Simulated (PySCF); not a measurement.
# C₇H₁₁F: runs on many settings

Which settings matter for C₇H₁₁F (`F[C@H]1CCC12CCC2`), and how do bad ones show?

Programs: PySCF 2.14.0, with density-fitted response routines of our own. Each step states its level of theory. These are calculated values for one molecule, in the gas phase or a continuum, unless marked as measured. Atoms are numbered from 0 throughout.

## (1) The molecule as given

19 atoms, charge 0, multiplicity 1; geometry from: GFN2-xTB.

Bonds of the start (Å): F0–C1 1.37, C1–C2 1.53, C2–C3 1.54, C3–C4 1.54, C4–C5 1.53, C5–C6 1.54, C6–C7 1.54, C4–C1 1.54, C7–C4 1.54, C1–H8 1.09, C2–H9 1.09, C2–H10 1.09, C3–H11 1.09, C3–H12 1.09, C5–H13 1.09, C5–H14 1.09, C6–H15 1.09, C6–H16 1.09, C7–H17 1.09, C7–H18 1.09.

## (2) NMR shieldings: PBE0/pcSseg-1

Job settings and geometry (Å):

```
{"job": {"kind": "nmr", "xc": "PBE0", "basis": "pcSseg-1"}, "charge": 0, "multiplicity": 1}
F     -0.950040    -2.029652     0.903561
C     -1.149153    -0.997152     0.019253
C     -2.096581     0.103248     0.502774
C     -1.050674     1.150335     0.089334
C     -0.010045     0.030819    -0.085753
C      0.970883     0.008225    -1.265531
C      2.150103    -0.095526    -0.285279
C      1.167041    -0.070047     0.895251
H     -1.424429    -1.456844    -0.934940
H     -3.064807     0.151161     0.010825
H     -2.237962     0.051664     1.579595
H     -1.291512     1.646200    -0.849302
H     -0.810740     1.900982     0.839169
H      0.956888     0.917095    -1.864855
H      0.849859    -0.850236    -1.924197
H      2.722619    -1.016222    -0.370277
H      2.834813     0.748992    -0.316797
H      1.157676    -0.975718     1.497582
H      1.266257     0.791925     1.552124
```

With the program's defaults for keys left out, this is: GIAO PBE0/pcSseg-1 NMR shielding, non-relativistic, gas phase.

Started as:

```sh
$ OMP_NUM_THREADS=1 python probes_run.py task.json out
```

One launch serves the whole session: the jobs run in the order shown.

The log of the run:

```text
coarse grid: 15512 points
cycle   1  E = -372.5677162270  dE =  1.103e+00  |g| = 5.452e-01  |ddm| = 3.911e+00
cycle   2  E = -372.5427721174  dE =  2.494e-02  |g| = 6.946e-01  |ddm| = 1.000e+00
cycle   3  E = -372.6300939472  dE = -8.732e-02  |g| = 6.081e-02  |ddm| = 5.603e-01
cycle   4  E = -372.6305984422  dE = -5.045e-04  |g| = 3.200e-02  |ddm| = 6.505e-02
cycle   5  E = -372.6308132258  dE = -2.148e-04  |g| = 5.456e-03  |ddm| = 3.106e-02
cycle   6  E = -372.6308183457  dE = -5.120e-06  |g| = 2.327e-03  |ddm| = 7.047e-03
final grid: 149152 points
cycle   7  E = -372.6896079338  dE = -5.197e-05  |g| = 1.119e-02  |ddm| = 4.240e-02
cycle   8  E = -372.6895835358  dE =  2.440e-05  |g| = 1.545e-02  |ddm| = 2.588e-02
cycle   9  E = -372.6896392581  dE = -5.572e-05  |g| = 1.281e-03  |ddm| = 1.484e-02
cycle  10  E = -372.6896395327  dE = -2.746e-07  |g| = 2.774e-04  |ddm| = 1.178e-03
cycle  11  E = -372.6896395439  dE = -1.119e-08  |g| = 7.434e-05  |ddm| = 2.142e-04
cycle  12  E = -372.6896395450  dE = -1.050e-09  |g| = 2.641e-05  |ddm| = 7.899e-05
cycle  13  E = -372.6896395451  dE = -1.511e-10  |g| = 2.033e-06  |ddm| = 2.165e-05
converged SCF energy = -372.6896395451

GIAO shielding tensors (ppm)
atom      isotropic    diamagn.    paramagn.     s11        s22        s33       span
  0 F      368.211     473.119    -104.908    322.322    381.001    401.308     78.986
  1 C       91.189     242.176    -150.987     62.358     78.177    133.032     70.674
  2 C      159.911     253.767     -93.857    144.466    152.160    183.106     38.640
  3 C      156.820     247.609     -90.789    130.972    158.080    181.407     50.435
  4 C      142.398     250.083    -107.685    134.167    136.663    156.364     22.197
  5 C      153.231     247.206     -93.975    135.987    142.969    180.737     44.749
  6 C      172.227     252.132     -79.906    164.850    167.164    184.666     19.816
  7 C      160.265     246.269     -86.004    136.408    161.868    182.519     46.112
  8 H       27.042      30.846      -3.804     24.002     27.799     29.325      5.323
  9 H       29.499      29.395       0.104     25.688     26.738     36.071     10.383
 10 H       29.703      30.435      -0.733     27.160     27.373     34.575      7.415
 11 H       30.182      31.249      -1.067     27.184     28.370     34.992      7.807
 12 H       29.889      31.061      -1.173     26.836     27.838     34.992      8.156
 13 H       29.682      31.046      -1.364     26.406     28.186     34.454      8.048
 14 H       29.666      31.074      -1.408     26.646     27.973     34.380      7.734
 15 H       29.796      29.919      -0.124     26.566     26.815     36.006      9.440
 16 H       29.738      29.934      -0.196     26.525     26.548     36.142      9.617
 17 H       28.767      30.693      -1.926     25.507     28.248     32.546      7.039
 18 H       29.989      31.137      -1.148     26.510     28.352     35.106      8.596
```

Run time: 29 s. Hardware: 1 thread of Arm Neoverse V2, shared host; peak memory 0.85 GiB.

Shifts follow as δ = σ(reference) − σ, with reference shieldings (ppm) from runs at the same level and on the same kind of geometry: ¹H TMS 31.72, ¹³C TMS 186.9, ¹⁹F CFCl3 170.9. The references are single molecules in the gas phase, so shifts against H2O, NH3, PH3, H3PO4 or CFCl3 are not on the usual liquid scales and can be off by tens of ppm.

```csv
atoms,environment,σ (ppm),δ (ppm),δ scaled to CDCl3
C1,sp3 CH bonded to F,91.2,95.7,91.5
C4,quaternary sp3 carbon in a ring,142.4,44.5,41.5
C5,sp3 CH2 in a ring,153.2,33.7,31.0
C3,sp3 CH2 in a ring,156.8,30.1,27.5
C2,sp3 CH2 in a ring,159.9,27.0,24.5
C7,sp3 CH2 in a ring,160.3,26.7,24.1
C6,sp3 CH2 in a ring,172.2,14.7,12.4
H8,hydrogen on an sp3 CH bonded to F,27.04,4.67,4.51
H17,hydrogen on an sp3 CH2 in a ring,28.77,2.95,2.89
H9,hydrogen on an sp3 CH2 in a ring,29.50,2.22,2.20
H14,hydrogen on an sp3 CH2 in a ring,29.67,2.05,2.04
H13,hydrogen on an sp3 CH2 in a ring,29.68,2.04,2.02
H10,hydrogen on an sp3 CH2 in a ring,29.70,2.01,2.00
H16,hydrogen on an sp3 CH2 in a ring,29.74,1.98,1.97
H15,hydrogen on an sp3 CH2 in a ring,29.80,1.92,1.92
H12,hydrogen on an sp3 CH2 in a ring,29.89,1.83,1.83
H18,hydrogen on an sp3 CH2 in a ring,29.99,1.73,1.73
H11,hydrogen on an sp3 CH2 in a ring,30.18,1.54,1.55
F0,fluorine on an sp3 carbon,368.2,-197.3,–
```

The scaled column applies a straight-line fit of computed shieldings to shifts measured in CDCl3, and one for carbons that bear F (root-mean-square error 0.16 ppm for H, 1.9 ppm for C).

The run also stored atomic charges by several schemes (e):

```csv
atoms,Mulliken,IAO,Hirshfeld,ESP fit
F0,-0.33,-0.32,-0.12,-0.28
C1,0.33,0.17,0.06,0.20
C2,-0.21,-0.29,-0.08,-0.24
C3,-0.07,-0.27,-0.07,-0.21
C4,-0.63,0.01,0.01,0.43
C5,-0.05,-0.27,-0.08,-0.26
C6,-0.24,-0.26,-0.07,-0.03
C7,-0.05,-0.27,-0.07,-0.23
```

Mayer bond orders: F0–C1 0.89, C1–C2 1.04, C2–C3 1.06, C3–C4 0.98, C4–C5 0.98, C5–C6 1.06, C6–C7 1.06, C4–C1 0.94, C7–C4 0.97.

Ring of atoms C1, C2, C3, C4: NICS(0) -2.9, NICS(1) -2.1, NICS(1)zz 2.8 ppm (means of both faces).

Ring of atoms C4, C5, C6, C7: NICS(0) 0.5, NICS(1) 0.0, NICS(1)zz 5.0 ppm (means of both faces).

Orbitals, density, ELF and potential are computed afterwards from the orbital file.

Frontier orbitals at PBE0/pcSseg-1, with the share of their density that lies nearest to each atom:

```csv
orbital,energy (eV),lies on
HOMO,-7.85,"C4 18 %; C1, C5 about 12 % each; C2, C6 about 9 % each"
LUMO,1.45,"H8, H11 about 14 % each; H9, H13 about 10 % each; H14, H18 about 7 % each"
```

ELF in a plane through or near 6 of the atoms.

Ten even steps from ' ' (0.00) to '@' (1.00):
```
                                                        
                                                        
                                                        
                            ..::::::..                  
                          ..++######++::                
            ....          ::####==%%##--                
          ++@@%%--          ++##++##==                  
        ==@@@@@@@@::        ::==--==--..                
        ==@@@@@@@@==    ..==%%++**::%%++::::::          
        ..**@@@@##++--::==++%%%%::**%%**##@@%%++..      
            ::--**@@++::%%%%++==....==##@@@@@@@@==      
            ..::++##..--####==::    ::++@@@@@@%%--      
                ::**####**--....::::  ..++@@@@==        
                --@@@@@@@@..  ==%%%%==                  
                ==@@@@@@@@    **@@@@##                  
                ..##@@%%==    --%%%%==                  
                    ..          ..                      
                                                        
                                                        
                                                        
```
The map spans 11.2 Å across and 9.4 Å up, centred on the molecule. Atoms in the plane (x, y in Å): F0 (1.0, 2.1), C1 (1.1, 0.7), C5 (-1.2, -0.7), H9 (3.0, -0.3), H13 (-1.2, -1.8), H15 (-2.8, 0.8).

On the surface of density 0.002 e/bohr³ the electrostatic potential runs from -1.10 V near F0 to 0.75 V near H8.

## (3) TDDFT and polarisability: PBE0/def2-SVPD

The job, as its differences from that of step 2:

```diff
@@ -1,2 +1,2 @@
-{"job": {"kind": "nmr", "xc": "PBE0", "basis": "pcSseg-1"}, "charge": 0, "multiplicity": 1}
+{"job": {"kind": "uv", "xc": "PBE0", "basis": "def2-SVPD", "nstates": 6, "ntriplets": 2}, "charge": 0, "multiplicity": 1}
 F     -0.950040    -2.029652     0.903561
```

Level: TDDFT PBE0/def2-SVPD, vertical, gas phase, core orbitals frozen in the response.

The log of the run:

```text
coarse grid: 15512 points
cycle   1  E = -372.3692384813  dE =  1.027e+00  |g| = 5.096e-01  |ddm| = 7.638e+00
cycle   2  E = -372.3441340822  dE =  2.510e-02  |g| = 6.536e-01  |ddm| = 1.980e+00
cycle   3  E = -372.4272801738  dE = -8.315e-02  |g| = 6.264e-02  |ddm| = 1.038e+00
cycle   4  E = -372.4278259733  dE = -5.458e-04  |g| = 3.200e-02  |ddm| = 1.756e-01
cycle   5  E = -372.4280457273  dE = -2.198e-04  |g| = 5.612e-03  |ddm| = 7.962e-02
cycle   6  E = -372.4280515447  dE = -5.817e-06  |g| = 2.311e-03  |ddm| = 2.363e-02
final grid: 149152 points
cycle   7  E = -372.4863666762  dE = -5.982e-05  |g| = 1.085e-02  |ddm| = 3.956e-01
cycle   8  E = -372.4863430586  dE =  2.362e-05  |g| = 1.494e-02  |ddm| = 6.752e-02
cycle   9  E = -372.4863964038  dE = -5.335e-05  |g| = 1.236e-03  |ddm| = 3.647e-02
cycle  10  E = -372.4863966817  dE = -2.779e-07  |g| = 2.906e-04  |ddm| = 2.691e-03
cycle  11  E = -372.4863966958  dE = -1.412e-08  |g| = 7.820e-05  |ddm| = 1.011e-03
cycle  12  E = -372.4863966970  dE = -1.161e-09  |g| = 3.057e-05  |ddm| = 2.769e-04
cycle  13  E = -372.4863966972  dE = -2.050e-10  |g| = 2.127e-06  |ddm| = 8.614e-05
converged SCF energy = -372.4863966972

Static polarisability (au): isotropic 77.090, principal 71.936 73.189 86.145

Singlet excitations
state   eV       nm        f      main configurations
  1   7.5296    164.7   0.00992   H->L 0.97
  2   7.7759    159.4   0.00119   H->L+1 0.94
  3   7.8563    157.8   0.00196   H->L+2 0.87
  4   7.9678    155.6   0.05915   H-1->L 0.94
  5   8.1714    151.7   0.01984   H-1->L+1 0.56, H-2->L 0.32
  6   8.1943    151.3   0.01789   H-2->L 0.51, H-1->L+1 0.35

Triplet excitations (Tamm-Dancoff, eV): 7.3918 7.5922
```

Run time: 48 s. Hardware: 1 thread of Arm Neoverse V2, shared host; peak memory 1 GiB.

Frontier orbitals and where they lie:

```csv
orbital,eV,atoms
HOMO−3,-9.04,"C2 17 %, F0 15 %, C1 11 %"
HOMO−2,-8.54,"C7 19 %, C4 17 %, C5 16 %"
HOMO−1,-8.30,"C4 17 %, C1 14 %, C3 11 %"
HOMO,-7.86,"C4 18 %, C5 13 %, C6 12 %"
LUMO,0.76,"C5 11 %, C3 11 %, H11 7 %"
LUMO+1,1.03,"C6 13 %, C2 11 %, H9 8 %"
LUMO+2,1.23,"C1 15 %, F0 12 %, H8 11 %"
```

With each of the 6 states as a Gaussian band of 0.4 eV half-width at 1/e, the curve within the window shown has maxima at 154 nm (ε 3,800) L/(mol cm). Beyond the last state computed it falls off for lack of states. The curve at chosen wavelengths:

```
 nm  ε (L/mol/cm)
146          1264
147          1642
149          2471
150          2875
151          3235
152          3525
154          3829
155          3827
156          3728
158          3294
159          3000
160          2680
161          2355
163          1743
164          1474
165          1235
166          1027
168           696
169           567
170           459
172           295
173           233
174           183
175           142
177            82
178            62
```

Leading natural transition orbitals of singlet state 4: the hole lies on C4 18 %; C1, C3 about 10 % each; H8 10 %; the particle on H8, H11 about 13 % each; H9, H13, H14 about 9 % each; H12, H18 about 7 % each.

Leading natural transition orbitals of singlet state 1: the hole lies on C4 18 %; C1, C5 about 12 % each; C2, C6 about 9 % each; the particle on H8, H11 about 12 % each; H13, H14 about 10 % each; H9, H18 about 7 % each.

Ground-state properties from the same run:

```csv
property,computed
dipole moment (D),1.75
polarisability (Å³),11.42
HOMO–LUMO gap (eV),8.63
−ε(HOMO) (eV),7.86
```

(Part 1 of 2 ends here.)
